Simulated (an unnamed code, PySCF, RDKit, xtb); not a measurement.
**Isomers of C4H4Cl2O2, a sample narrowed down**

A sample of isomers of C4H4Cl2O2 is drawn. Aim: find which of them has the lowest free energy at 298.15 K, then its properties. The sample is small against all isomers, and the most stable one of this formula need not be in it.

Plan: many cheap relaxations first (GFN2-xTB), then density-functional screening, relaxation at B3LYP/def2-SVP, vibrations (at GFN2-xTB) and a final energy. The numbers are computed, not measured.

### 1 Drawing up candidates

Isomers were taken from a list of plausible structures; this is a sample, not all of them. That gives 10 candidates.

| label | SMILES | spin |
| --- | --- | --- |
| c016 | COC(=C=O)C(Cl)Cl | singlet |
| c113 | O=C1OC[C@@H]1C(Cl)Cl | singlet |
| c252 | O=C(Cl)CCC(=O)Cl | singlet |
| c316 | O=CC(C=O)C(Cl)Cl | singlet |
| c330 | CO/C=C(/Cl)C(=O)Cl | singlet |
| c332 | CO/C(Cl)=C\C(=O)Cl | singlet |
| c458 | O=C1C[C@H](C(Cl)Cl)O1 | singlet |
| c826 | C=C(C(=O)O)C(Cl)Cl | singlet |
| c851 | C=C(OC=O)C(Cl)Cl | singlet |
| c988 | CO/C(=C\Cl)C(=O)Cl | singlet |

Candidates are built by distance geometry, with a force field where one applies, in up to four conformers (letters a to d).

**Question.** With final energies at CCSD(T)/def2-SVP + MP2/def2-TZVPP - MP2/def2-SVP, which structure will this search put lowest in free energy, and by what margin?

| quantity | value |
| --- | --- |
| lowest structure found | O=C(Cl)CCC(=O)Cl, singlet |
| next finalist | C=C(C(=O)O)C(Cl)Cl, singlet, 12.2 kcal/mol higher in G |
| share at equilibrium, among the finalists | 100.0 % |
| dipole moment (PBE0/def2-SVPD) | 3.96 D |
| HOMO energy (PBE0/def2-SVPD) | -9.00 eV |
| LUMO energy (PBE0/def2-SVPD) | -1.55 eV |
| HOMO–LUMO gap (PBE0/def2-SVPD) | 7.45 eV |
| lowest excitation (TD-PBE0/def2-SVPD) | 5.26 eV (f = 0.000) |
| lowest triplet excitation, same level, Tamm-Dancoff | 4.70 eV |
| vertical ionisation energy | 10.76 eV |
| vertical electron affinity | -0.13 eV (unbound: the value depends on the basis) |
| vertical triplet less singlet | +4.66 eV |

The search ends on `O=C(Cl)CCC(=O)Cl`. The margin of 12.2 kcal/mol over the next finalist is beyond the usual error of the last level; it says nothing of structures that weren't ranked. GFN2-xTB, HF/STO-3G, r2SCAN-D4/def2-SVP, B3LYP/def2-SVP, HF/def2-SVP and MP2/def2-SVP already put its bonding pattern lowest among the structures in one piece. 5 minima inside the window were never screened. The search is not exhaustive (a finite list of starts, one conformer a finalist), so a lower isomer can't be ruled out. Only 10 drawn patterns were tried, so whole families of isomers are missing, and the result ranks this sample alone.
